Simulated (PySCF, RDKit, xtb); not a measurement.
# BGeNH2: from the formula to a structure, part 3 of 3

Given the formula BGeNH2 and nothing else, which arrangement of the atoms is the most stable in the gas at 298.15 K, and what are its properties?

xtb, the unnamed code and PySCF; isolated molecules. The steps go on from the part before.

**13. Density, orbitals and dipole (PBE0/def2-TZVPD)**

File input.py:

```python
from pyscf import gto, dft

mol = gto.Mole()
mol.atom = '''
B     -0.185175    -0.221776    -0.573685
Ge     0.448558     2.146135     1.268535
N      0.104390     0.856051     0.263304
H      0.393853    -1.281948    -0.432559
H     -1.019395    -0.110859    -1.451738
'''
mol.basis = 'def2-tzvpd'
mol.verbose = 3
mol.max_memory = 3720
mol.build()

mf = dft.RKS(mol)
mf.xc = 'pbe0'
mf = mf.density_fit(auxbasis='def2-universal-jkfit')
mf.grids.level = 3
mf.max_cycle = 100
mf.conv_tol = 1e-09
mf.kernel()
if not mf.converged:
    mf = mf.newton().run(mf.mo_coeff, mf.mo_occ)

e_final = mf.e_tot
print('Final energy', e_final)
grad = mf.nuc_grad_method().kernel()
dip = mf.dip_moment()
pop, q = mf.mulliken_pop()
```

On the command line:

```bash
$ OMP_NUM_THREADS=2 python input.py
```

The log of the run:

```text
converged SCF energy = -2157.47060063583
Final energy -2157.4706006358333
--------------- DFRKS gradients ---------------
         x                y                z
0 B     0.0003984499     0.0014432622     0.0011182921
1 Ge     0.0002343474     0.0008974577     0.0007158745
2 N     0.0005866942     0.0022270598     0.0017474174
3 H     0.0025534923    -0.0049017083     0.0005250201
4 H    -0.0037904482     0.0003460965    -0.0040531377
----------------------------------------------
Dipole moment(X, Y, Z, Debye):  0.52959,  1.98412,  1.54570
 ** Mulliken pop  **
pop of  0 B 1s            0.91424
pop of  0 B 2s            1.05673
pop of  0 B 3s            0.51828
pop of  0 B 4s            0.47764
pop of  0 B 5s            0.06387
pop of  0 B 6s            0.00247
pop of  0 B 2px           0.27010
pop of  0 B 2py           0.40719
pop of  0 B 2pz           0.30179
pop of  0 B 3px           0.25101
pop of  0 B 3py           0.32218
pop of  0 B 3pz           0.25888
pop of  0 B 4px           0.06067
pop of  0 B 4py           0.10145
pop of  0 B 4pz           0.08040
pop of  0 B 3dxy          0.00990
pop of  0 B 3dyz          0.01335
pop of  0 B 3dz^2         0.00831
pop of  0 B 3dxz          0.00781
pop of  0 B 3dx2-y2       0.01022
pop of  0 B 4dxy          0.02205
pop of  0 B 4dyz          0.00386
pop of  0 B 4dz^2         0.02636
pop of  0 B 4dxz          0.01844
pop of  0 B 4dx2-y2       0.01960
pop of  0 B 5dxy          0.00961
pop of  0 B 5dyz          0.01010
pop of  0 B 5dz^2         0.01187
pop of  0 B 5dxz          0.00992
pop of  0 B 5dx2-y2       0.01399
pop of  0 B 4f-3          0.00162
pop of  0 B 4f-2          0.00304
pop of  0 B 4f-1          0.00355
pop of  0 B 4f+0          0.00143
pop of  0 B 4f+1          0.00100
pop of  0 B 4f+2          0.00254
pop of  0 B 4f+3          0.00206
pop of  1 Ge 1s           1.99961
pop of  1 Ge 2s           2.00290
pop of  1 Ge 3s           1.18253
pop of  1 Ge 4s           0.76885
pop of  1 Ge 5s           1.07258
pop of  1 Ge 6s           1.18883
pop of  1 Ge 7s           0.09298
pop of  1 Ge 2px          1.99263
pop of  1 Ge 2py          1.99271
pop of  1 Ge 2pz          1.99267
pop of  1 Ge 3px          1.47314
pop of  1 Ge 3py          1.48511
pop of  1 Ge 3pz          1.47907
pop of  1 Ge 4px          0.52271
pop of  1 Ge 4py          0.51420
pop of  1 Ge 4pz          0.51839
pop of  1 Ge 5px          0.25236
pop of  1 Ge 5py          0.44187
pop of  1 Ge 5pz          0.34335
pop of  1 Ge 6px          0.16898
pop of  1 Ge 6py          0.21138
pop of  1 Ge 6pz          0.17779
pop of  1 Ge 3dxy         1.77026
pop of  1 Ge 3dyz         1.77066
pop of  1 Ge 3dz^2        1.77037
pop of  1 Ge 3dxz         1.76959
pop of  1 Ge 3dx2-y2      1.77021
pop of  1 Ge 4dxy         0.21918
pop of  1 Ge 4dyz         0.22021
pop of  1 Ge 4dz^2        0.21911
pop of  1 Ge 4dxz         0.21963
pop of  1 Ge 4dx2-y2      0.21960
pop of  1 Ge 5dxy         0.01797
pop of  1 Ge 5dyz         0.02559
pop of  1 Ge 5dz^2        0.01852
pop of  1 Ge 5dxz         0.01412
pop of  1 Ge 5dx2-y2      0.01878
pop of  1 Ge 6dxy         0.00966
pop of  1 Ge 6dyz         0.01398
pop of  1 Ge 6dz^2        0.01003
pop of  1 Ge 6dxz         0.00812
pop of  1 Ge 6dx2-y2      0.01046
pop of  1 Ge 7dxy         0.00053
pop of  1 Ge 7dyz        -0.00037
pop of  1 Ge 7dz^2        0.00078
pop of  1 Ge 7dxz        -0.00006
pop of  1 Ge 7dx2-y2     -0.00027
pop of  1 Ge 4f-3         0.00313
pop of  1 Ge 4f-2         0.00525
pop of  1 Ge 4f-1         0.00730
pop of  1 Ge 4f+0         0.00265
pop of  1 Ge 4f+1         0.00078
pop of  1 Ge 4f+2         0.00522
pop of  1 Ge 4f+3         0.00314
pop of  2 N 1s            0.81878
pop of  2 N 2s            1.15216
pop of  2 N 3s            0.57238
pop of  2 N 4s            0.79798
pop of  2 N 5s            0.16296
pop of  2 N 6s           -0.42074
pop of  2 N 2px           0.47254
pop of  2 N 2py           0.51298
pop of  2 N 2pz           0.49573
pop of  2 N 3px           0.54829
pop of  2 N 3py           0.50667
pop of  2 N 3pz           0.52605
pop of  2 N 4px           0.29839
pop of  2 N 4py           0.07837
pop of  2 N 4pz           0.17679
pop of  2 N 3dxy          0.00019
pop of  2 N 3dyz          0.00060
pop of  2 N 3dz^2         0.00018
pop of  2 N 3dxz          0.00020
pop of  2 N 3dx2-y2       0.00041
pop of  2 N 4dxy          0.00253
pop of  2 N 4dyz          0.00179
pop of  2 N 4dz^2         0.00360
pop of  2 N 4dxz          0.00367
pop of  2 N 4dx2-y2       0.00499
pop of  2 N 5dxy          0.00476
pop of  2 N 5dyz         -0.00622
pop of  2 N 5dz^2         0.00934
pop of  2 N 5dxz          0.00965
pop of  2 N 5dx2-y2       0.01044
pop of  2 N 4f-3          0.00031
pop of  2 N 4f-2          0.00049
pop of  2 N 4f-1          0.00069
pop of  2 N 4f+0          0.00025
pop of  2 N 4f+1          0.00008
pop of  2 N 4f+2          0.00051
pop of  2 N 4f+3          0.00031
pop of  3 H 1s            0.25527
pop of  3 H 2s            0.51968
pop of  3 H 3s            0.19336
pop of  3 H 2px           0.00226
pop of  3 H 2py           0.00515
pop of  3 H 2pz           0.00133
pop of  3 H 3px           0.00140
pop of  3 H 3py          -0.00351
pop of  3 H 3pz           0.00283
pop of  4 H 1s            0.25527
pop of  4 H 2s            0.51967
pop of  4 H 3s            0.19338
pop of  4 H 2px           0.00339
pop of  4 H 2py           0.00167
pop of  4 H 2pz           0.00368
pop of  4 H 3px          -0.00070
pop of  4 H 3py           0.00300
pop of  4 H 3pz          -0.00157
 ** Mulliken atomic charges  **
charge of    0B =     -0.29754
charge of    1Ge =      0.00123
charge of    2N =      0.25188
charge of    3H =      0.02221
charge of    4H =      0.02222
```

It took 11 s on 2 threads of Arm Neoverse V1, shared host; peak memory 1.3 GiB.

**14. Electronic excitations (TD-B3LYP/def2-SVPD)**

An in-house driver calls PySCF's response routines at TD-B3LYP/def2-SVPD; it has no typed input.

The log of the run:

```text
coarse grid: 22664 points
cycle   1  E = -2157.4030563903  dE = -4.478e-01  |g| = 7.577e-01  |ddm| = 4.633e+00
cycle   2  E = -2155.7296636987  dE =  1.673e+00  |g| = 2.323e+00  |ddm| = 3.638e+00
cycle   3  E = -2157.5350145711  dE = -1.805e+00  |g| = 2.120e-01  |ddm| = 2.734e+00
cycle   4  E = -2157.5442641683  dE = -9.250e-03  |g| = 1.298e-01  |ddm| = 5.166e-01
cycle   5  E = -2157.5470479718  dE = -2.784e-03  |g| = 2.247e-02  |ddm| = 1.384e-01
cycle   6  E = -2157.5472309263  dE = -1.830e-04  |g| = 9.012e-03  |ddm| = 4.799e-02
cycle   7  E = -2157.5472483512  dE = -1.742e-05  |g| = 3.400e-03  |ddm| = 1.024e-02
cycle   8  E = -2157.5472515207  dE = -3.170e-06  |g| = 4.772e-04  |ddm| = 2.652e-03
final grid: 45984 points
cycle   9  E = -2157.5472355971  dE =  5.134e-07  |g| = 1.488e-03  |ddm| = 2.460e-03
cycle  10  E = -2157.5472308627  dE =  4.734e-06  |g| = 4.525e-03  |ddm| = 5.524e-03
cycle  11  E = -2157.5472361852  dE = -5.322e-06  |g| = 4.471e-05  |ddm| = 4.091e-03
cycle  12  E = -2157.5472361860  dE = -8.472e-10  |g| = 7.717e-06  |ddm| = 8.758e-05
converged SCF energy = -2157.5472361860

Static polarisability (au): isotropic 57.209, principal 39.627 44.394 87.606

Singlet excitations
state   eV       nm        f      main configurations
  1   2.9368    422.2   0.00000   H->L 0.99
  2   4.2583    291.2   0.03165   H->L+1 0.64, H-1->L 0.35
  3   5.2176    237.6   0.00000   H-1->L+1 0.96
  4   5.4290    228.4   0.07138   H-2->L 0.97
  5   5.7832    214.4   0.00000   H->L+2 0.88, H-3->L 0.08
  6   5.9850    207.2   0.58306   H-1->L 0.58, H->L+1 0.31
  7   6.2035    199.9   0.00000   H-3->L 0.90, H->L+2 0.09
  8   6.2130    199.6   0.03994   H-2->L+1 0.90

Triplet excitations (Tamm-Dancoff, eV): 2.6820 2.9443 4.0948
```

Run time: 3.3 s. Hardware: 2 threads of Arm Neoverse V1, shared host; peak memory 0.35 GiB.

The roots found:

```csv
excited state,energy (eV),strength
1,2.937,0.0000
2,4.258,0.0316
3,5.218,0.0000
4,5.429,0.0714
5,5.783,0.0000
6,5.985,0.5831
7,6.204,0.0000
8,6.213,0.0399
```

**15. NMR shieldings (GIAO PBE0/pcSseg-1)**

An in-house driver calls PySCF's response routines at GIAO PBE0/pcSseg-1; it has no typed input.

The log of the run:

```text
coarse grid: 22664 points
cycle   1  E = -2157.0613149600  dE = -5.174e-01  |g| = 1.024e+00  |ddm| = 2.124e+00
cycle   2  E = -2155.7171034793  dE =  1.344e+00  |g| = 2.305e+00  |ddm| = 2.091e+00
cycle   3  E = -2157.1387196530  dE = -1.422e+00  |g| = 5.324e-01  |ddm| = 1.888e+00
cycle   4  E = -2157.2109384032  dE = -7.222e-02  |g| = 1.056e-01  |ddm| = 4.160e-01
cycle   5  E = -2157.2121911594  dE = -1.253e-03  |g| = 3.922e-02  |ddm| = 1.270e-01
cycle   6  E = -2157.2126907596  dE = -4.996e-04  |g| = 1.164e-02  |ddm| = 4.580e-02
cycle   7  E = -2157.2127209709  dE = -3.021e-05  |g| = 3.584e-03  |ddm| = 6.926e-03
cycle   8  E = -2157.2127244770  dE = -3.506e-06  |g| = 4.451e-04  |ddm| = 2.345e-03
final grid: 45984 points
cycle   9  E = -2157.2127256610  dE =  2.814e-07  |g| = 1.170e-03  |ddm| = 1.124e-03
cycle  10  E = -2157.2127234821  dE =  2.179e-06  |g| = 3.195e-03  |ddm| = 2.897e-03
cycle  11  E = -2157.2127260037  dE = -2.522e-06  |g| = 4.374e-05  |ddm| = 2.082e-03
cycle  12  E = -2157.2127260040  dE = -3.147e-10  |g| = 8.405e-06  |ddm| = 3.767e-05
converged SCF energy = -2157.2127260040

GIAO shielding tensors (ppm)
atom      isotropic    diamagn.    paramagn.     s11        s22        s33       span
  0 B       52.199     195.458    -143.259     -2.497     48.849    110.244    112.741
  1 Ge     990.382    2758.474   -1768.092    624.233    646.188   1700.727   1076.494
  2 N      -72.312     325.617    -397.929   -290.784   -259.621    333.470    624.254
  3 H       25.574      29.188      -3.614     24.848     25.324     26.549      1.701
  4 H       25.573      28.687      -3.114     24.848     25.323     26.549      1.701
```

Wall time 2.7 s (2 threads of Arm Neoverse V1, shared host); peak memory 0.32 GiB.

Isotropic shieldings (absolute, not shifts):

```csv
atoms,shielding (ppm)
B1,52.2
Ge2,990.4
N3,-72.3
H4,25.57
H5,25.57
```

**16. The cation at the same geometry (PBE0/def2-TZVPD)**

File mol.xyz:

```xyz
5
BGeH2N
B     -0.185175    -0.221776    -0.573685
Ge     0.448558     2.146135     1.268535
N      0.104390     0.856051     0.263304
H      0.393853    -1.281948    -0.432559
H     -1.019395    -0.110859    -1.451738
```

File run.py:

```python
from pyscf import gto, dft

system = gto.M(
    atom='mol.xyz',
    verbose=3,
    charge=1,
    basis='def2-tzvpd',
    max_memory=3720,
    spin=1,
)

mf = dft.UKS(system)
mf.xc = 'pbe0'
mf = mf.density_fit(auxbasis='def2-universal-jkfit')
mf.conv_tol = 1e-09
mf.max_cycle = 100
mf.grids.level = 3
mf.kernel()
if not mf.converged:
    mf = mf.newton().run(mf.mo_coeff, mf.mo_occ)
for _ in range(3):
    mo, _, stable, _ = mf.stability(return_status=True)
    if stable:
        break
    mf.kernel(mf.make_rdm1(mo, mf.mo_occ))

e_final = mf.e_tot
print(f'total energy: {e_final:.8f} hartree')
```

On the command line:

```bash
$ OMP_NUM_THREADS=2 python run.py
```

The log of the run:

```text
WARN: HOMO -0.291823812276327 >= LUMO -0.291823812276328

converged SCF energy = -2157.13802847038  <S^2> = 0.75672609  2S+1 = 2.0067148
<class 'pyscf.df.df_jk.DFUKS'> wavefunction is stable in the internal stability analysis
total energy: -2157.13802847 hartree
```

Wall time 1.9 min (2 threads of Arm Neoverse V1, shared host); peak memory 0.64 GiB.

**17. The anion at the same geometry (PBE0/def2-TZVPD)**

File input.py:

```python
from pyscf import gto, dft

system = gto.Mole()
system.atom = [
    ('B', (-0.185175, -0.221776, -0.573685)),
    ('Ge', (0.448558, 2.146135, 1.268535)),
    ('N', (0.104390, 0.856051, 0.263304)),
    ('H', (0.393853, -1.281948, -0.432559)),
    ('H', (-1.019395, -0.110859, -1.451738)),
]
system.max_memory = 3720
system.basis = 'def2-tzvpd'
system.spin = 1
system.charge = -1
system.verbose = 3
system.build()

calc0 = dft.UKS(system)
calc0.xc = 'pbe0'
calc0 = calc0.density_fit(auxbasis='def2-universal-jkfit')
calc0.grids.level = 3
calc0.max_cycle = 100
calc0.conv_tol = 1e-09
calc0.kernel()
if not calc0.converged:
    calc0 = calc0.newton().run(calc0.mo_coeff, calc0.mo_occ)
for _ in range(3):
    mo, _, stable, _ = calc0.stability(return_status=True)
    if stable:
        break
    calc0.kernel(calc0.make_rdm1(mo, calc0.mo_occ))

energy = calc0.e_tot
print(f'total energy: {energy:.8f} hartree')
```

On the command line:

```bash
$ OMP_NUM_THREADS=2 python input.py
```

The log of the run:

```text
WARN: HOMO -0.113733527935501 >= LUMO -0.113733527935501

converged SCF energy = -2157.49667193563  <S^2> = 0.76586404  2S+1 = 2.0158016
<class 'pyscf.df.df_jk.DFUKS'> wavefunction is stable in the internal stability analysis
total energy: -2157.49667194 hartree
```

Wall time 1.8 min (2 threads of Arm Neoverse V1, shared host); peak memory 0.63 GiB.

**18. The triplet at the same geometry (PBE0/def2-TZVPD)**

File input.py:

```python
from pyscf import gto, dft

molecule = gto.Mole()
molecule.atom = '''
B       -0.185175      -0.221776      -0.573685
Ge       0.448558       2.146135       1.268535
N        0.104390       0.856051       0.263304
H        0.393853      -1.281948      -0.432559
H       -1.019395      -0.110859      -1.451738
'''
molecule.max_memory = 3720
molecule.charge = 0
molecule.verbose = 3
molecule.basis = 'def2-tzvpd'
molecule.spin = 2
molecule.build()

mf = dft.UKS(molecule, xc='pbe0')
mf = mf.density_fit(auxbasis='def2-universal-jkfit')
mf.conv_tol = 1e-09
mf.grids.level = 3
mf.max_cycle = 100
mf.kernel()
if not mf.converged:
    mf = mf.newton().run(mf.mo_coeff, mf.mo_occ)
for _ in range(3):
    mo, _, stable, _ = mf.stability(return_status=True)
    if stable:
        break
    mf.kernel(mf.make_rdm1(mo, mf.mo_occ))

energy = mf.e_tot
print('E(%s) = %.9f' % ('PBE0', energy))
```

On the command line:

```bash
$ OMP_NUM_THREADS=2 python input.py
```

The log of the run:

```text
WARN: HOMO -0.113733527935501 >= LUMO -0.291823812276328

WARN: HOMO -0.153184868846793 >= LUMO -0.171383898119615

WARN: HOMO -0.156826428072293 >= LUMO -0.21054252070482

WARN: HOMO -0.155310150676947 >= LUMO -0.190889403430596

WARN: HOMO -0.162116670043481 >= LUMO -0.190924787241805

WARN: HOMO -0.161777288927915 >= LUMO -0.190299091642274

WARN: HOMO -0.16175881031328 >= LUMO -0.188499493375843

WARN: HOMO -0.162331398257145 >= LUMO -0.188359029988277

WARN: HOMO -0.162121656473147 >= LUMO -0.188191928928525

WARN: HOMO -0.16213144702072 >= LUMO -0.188166684519487

WARN: HOMO -0.162128641295013 >= LUMO -0.188163891211524

WARN: HOMO -0.162124950156716 >= LUMO -0.188161332549761

WARN: HOMO -0.162124112961571 >= LUMO -0.188161498400085

WARN: HOMO -0.162124166728113 >= LUMO -0.188161211602598

converged SCF energy = -2157.37416095477  <S^2> = 2.0102245  2S+1 = 3.0068086
<class 'pyscf.df.df_jk.DFUKS'> wavefunction is stable in the internal stability analysis
E(PBE0) = -2157.374160955
```

Wall time 1.8 min (2 threads of Arm Neoverse V1, shared host); peak memory 0.63 GiB.

**19. Stability of the closed-shell solution (PBE0/def2-SVP)**

File input.py:

```python
# B[N+]#[Ge-]
from pyscf import gto, dft

molecule = gto.M(
    atom='''
B     -0.185175    -0.221776    -0.573685
Ge     0.448558     2.146135     1.268535
N      0.104390     0.856051     0.263304
H      0.393853    -1.281948    -0.432559
H     -1.019395    -0.110859    -1.451738
''',
    verbose=3,
    spin=0,
    basis='def2-svp',
    max_memory=3720,
)

mf = dft.RKS(molecule)
mf.xc = 'pbe0'
mf = mf.density_fit(auxbasis='def2-universal-jkfit')
mf.max_cycle = 100
mf.grids.level = 3
mf.kernel()
if not mf.converged:
    mf = mf.newton().run(mf.mo_coeff, mf.mo_occ)

energy = mf.e_tot
print('E(%s) = %.9f' % ('PBE0', energy))
mo_i, mo_e, stable_i, stable_e = mf.stability(internal=True, external=True, return_status=True)
print('stable: internal', stable_i, 'external', stable_e)
```

On the command line:

```bash
$ OMP_NUM_THREADS=2 python input.py
```

The log of the run:

```text
converged SCF energy = -2157.11970553922
E(PBE0) = -2157.119705539
<class 'pyscf.df.df_jk.DFRKS'> wavefunction is stable in the internal stability analysis
<class 'pyscf.df.df_jk.DFRKS'> wavefunction is stable in the real -> complex stability analysis
<class 'pyscf.df.df_jk.DFRKS'> wavefunction is stable in the RHF/RKS -> UHF/UKS stability analysis
stable: internal True external True
```

Run time: 21 s. Hardware: 2 threads of Arm Neoverse V1, shared host; peak memory 0.43 GiB.

**20. Summary of results**

This closing draws on all 3 parts.

| quantity | value |
| --- | --- |
| lowest structure found | [BH2][N][Ge] ‡, singlet |
| next finalist | [BH][N][GeH] ‡, singlet, 7.0 kcal/mol higher in G |
| share at equilibrium, among the finalists | 100.0 % |
| funnel | 29 starts, 13 minima at GFN2-xTB from these starts (17 with those found later), 7 screening runs, 1 rescued, 4 relaxed, 3 ranked |
| lowest excitation (TD-B3LYP/def2-SVPD) | 2.94 eV (f = 0.000) |
| strongest of the states computed, same level | 5.99 eV (f = 0.583) |
| lowest triplet excitation, same level, Tamm-Dancoff | 2.68 eV |

What this shows: `[BH2][N][Ge]` ‡ comes out lowest. Among the finalists first place is clear (7.0 kcal/mol); structures outside the list aren't covered. GFN2-xTB, HF/STO-3G, r2SCAN-D4/def2-SVP, PBE0-D4/def2-SVP, HF/def2-TZVP and MP2/def2-TZVP already put its bonding pattern lowest among the structures in one piece. The search is not exhaustive (a finite list of starts, one conformer a finalist), so a lower isomer can't be ruled out.

‡ marks the bonded skeleton alone, with all bonds drawn single: no Lewis structure was assigned that passes a check against the bond lengths.
